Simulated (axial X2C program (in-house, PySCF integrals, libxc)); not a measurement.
# ZnBe: properties at the nuclei

Aim: properties at the nuclei of ZnBe, with spin–orbit coupling in the Hamiltonian from the start.

The runs use an in-house X2C program for linear molecules on PySCF integrals; two-component X2C with atomic mean-field terms, Zn dyall-cv3z, Be dyall-cv3z.

All values are calculated.

## (1) Input

Contents of task.json:

```json
{"zs": [30, 4], "q": 0, "bas": ["dyall-cv3z", "dyall-cv3z"], "r0": 2.2, "levels": ["PBE0", "HF", "TPSSh", "BHandHLYP", "r2SCAN"], "nst": 3}
```

Keys: zs atomic numbers; q charge; bas basis sets; r0 starting distance in Å; levels methods (HF also brings MP2); nst determinants followed.

Run with:

```
$ python soeom.py task.json out
```

Nuclei are Gaussian, cores are contracted, and the Gaunt term is on.

## (2) Expectation values, lowest determinant

R = 2.871 Å. State: Ω = 0 (closed shell).

Output of the PBE0 run:

```text
two-component X2C + atomic mean field  PBE0
basis functions 162  fitting functions 814  grid points 5084
iter        total energy     max residual
   1      -1809.819083137     8.47e-06
   2      -1809.819083136     1.53e-05
   3      -1809.819083137     1.38e-06
converged
one-electron -2565.83529341  Coulomb 809.01220620  exact exchange -18.25917317  xc functional -56.28102816  nuclear repulsion 22.11816974  atomic mean-field constant -0.57396434
```

The highest occupied spinor is 46% Be s, 29% Zn s, 13% Zn p.

| level | qzz Zn (a.u.) | qzz Be (a.u.) | μ (D) |
| --- | --- | --- | --- |
| PBE0 | -0.27 | -0.02 | -0.41 |
| HF | -0.20 | -0.01 | -0.25 |
| TPSSh | -0.28 | -0.02 | -0.48 |
| BHandHLYP | -0.24 | -0.02 | -0.29 |
| r2SCAN | -0.33 | -0.02 | -0.30 |

Eeff is the effective electric field on the electron dipole moment in this Ω state and Ws the scalar–pseudoscalar constant (defined with the proton number Z and per Ω); A∥ is the parallel hyperfine constant, which follows by multiplying with the nuclear g factor gI = μI/(I μN); qzz is the electric field gradient, eQq0 = 234.96 MHz × Q/barn × qzz; μ is positive if Be is the positive end. The operators were transformed with the bare-nucleus X2C matrices.

## (3) Expectation values, a higher determinant

R = 2.871 Å. State: Ω = 1 (unpaired: 2 × ω = 1/2), 1.77 eV above the lowest in the PBE0 search for states (made at or near this distance, with looser thresholds).

Output of the PBE0 run:

```text
two-component X2C + atomic mean field  PBE0
basis functions 162  fitting functions 814  grid points 5084
iter        total energy     max residual
   1      -1809.753910022     2.07e-05
   2      -1809.753910045     1.26e-05
   3      -1809.753910050     9.97e-06
   4      -1809.753910056     4.62e-06
   5      -1809.753910057     9.74e-07
converged
one-electron -2565.67010611  Coulomb 808.93374763  exact exchange -18.27029079  xc functional -56.29146618  nuclear repulsion 22.11816974  atomic mean-field constant -0.57396434
```

The highest occupied spinor is 57% Be p, 33% Zn p, 9% Zn s.

| level | Eeff magnitude (GV/cm) | Ws magnitude Zn (kHz) | A∥/gI Zn (MHz) | qzz Zn (a.u.) | A∥/gI Be (MHz) | qzz Be (a.u.) | μ (D) |
| --- | --- | --- | --- | --- | --- | --- | --- |
| PBE0 | 1.42 | 0.607 | 836 | -1.20 | 227 | -0.20 | 0.32 |
| HF | 1.8 | 0.773 | 684 | -1.39 | 232 | -0.19 | 0.19 |
| TPSSh | 1.42 | 0.612 | 923 | -1.23 | 219 | -0.19 | 0.05 |
| BHandHLYP | 1.51 | 0.646 | 854 | -1.24 | 249 | -0.21 | 0.23 |
| r2SCAN | 1.53 | 0.658 | 738 | -1.20 | 255 | -0.21 | 0.58 |

## (4) Expectation values, a higher determinant

R = 2.871 Å. State: Ω = 2 (unpaired: ω = 1/2, ω = 3/2), 1.88 eV above the lowest in the PBE0 search for states (made at or near this distance, with looser thresholds).

Output of the PBE0 run:

```text
two-component X2C + atomic mean field  PBE0
basis functions 162  fitting functions 814  grid points 5084
iter        total energy     max residual
   1      -1809.750052733     1.12e-05
   2      -1809.750052734     2.02e-05
   3      -1809.750052735     2.61e-06
converged
one-electron -2565.12558429  Coulomb 808.37006432  exact exchange -18.26402178  xc functional -56.27471637  nuclear repulsion 22.11816974  atomic mean-field constant -0.57396434
```

The highest occupied spinor is 87% Be p, 12% Zn p.

| level | Eeff magnitude (GV/cm) | Ws magnitude Zn (kHz) | A∥/gI Zn (MHz) | qzz Zn (a.u.) | A∥/gI Be (MHz) | qzz Be (a.u.) | μ (D) |
| --- | --- | --- | --- | --- | --- | --- | --- |
| PBE0 | 0.759 | 0.163 | 238 | -0.02 | 131 | 0.07 | -1.41 |
| HF | 1.48 | 0.317 | 198 | -0.26 | 137 | 0.08 | -1.80 |
| TPSSh | 0.826 | 0.177 | 315 | 0.00 | 126 | 0.07 | -1.40 |
| BHandHLYP | 0.881 | 0.188 | 257 | -0.06 | 148 | 0.08 | -1.42 |
| r2SCAN | 0.994 | 0.213 | 240 | 0.00 | 138 | 0.07 | -1.06 |

## (5) Summary of results

```
                                  quantity                               value
                              lowest state                Ω = 0 (closed shell)
                       qzz Zn (a.u.), PBE0                               -0.27
                       qzz Be (a.u.), PBE0                               -0.02
                               μ (D), PBE0                               -0.41
                              higher state       Ω = 1 (unpaired: 2 × ω = 1/2)
Eeff magnitude (GV/cm), PBE0, higher state                                1.42
 Ws magnitude Zn (kHz), PBE0, higher state                               0.607
        A∥/gI Zn (MHz), PBE0, higher state                                 836
         qzz Zn (a.u.), PBE0, higher state                               -1.20
                              higher state  Ω = 2 (unpaired: ω = 1/2, ω = 3/2)
Eeff magnitude (GV/cm), PBE0, higher state                               0.759
 Ws magnitude Zn (kHz), PBE0, higher state                               0.163
        A∥/gI Zn (MHz), PBE0, higher state                                 238
         qzz Zn (a.u.), PBE0, higher state                               -0.02
```

What this shows: The expectation values come from single determinants. Eeff is the effective electric field on the electron dipole moment in this Ω state and Ws the scalar–pseudoscalar constant (defined with the proton number Z and per Ω); A∥ is the parallel hyperfine constant, which follows by multiplying with the nuclear g factor gI = μI/(I μN); qzz is the electric field gradient, eQq0 = 234.96 MHz × Q/barn × qzz; μ is positive if Be is the positive end. The operators were transformed with the bare-nucleus X2C matrices.

Run times: 3 timed runs behind this (inputs of 2 atoms) needed 1.6 to 2.8 s of wall time each, on one thread of Intel Xeon 6975P-C (Granite Rapids). The hosts were shared with other jobs, which can slow a run.
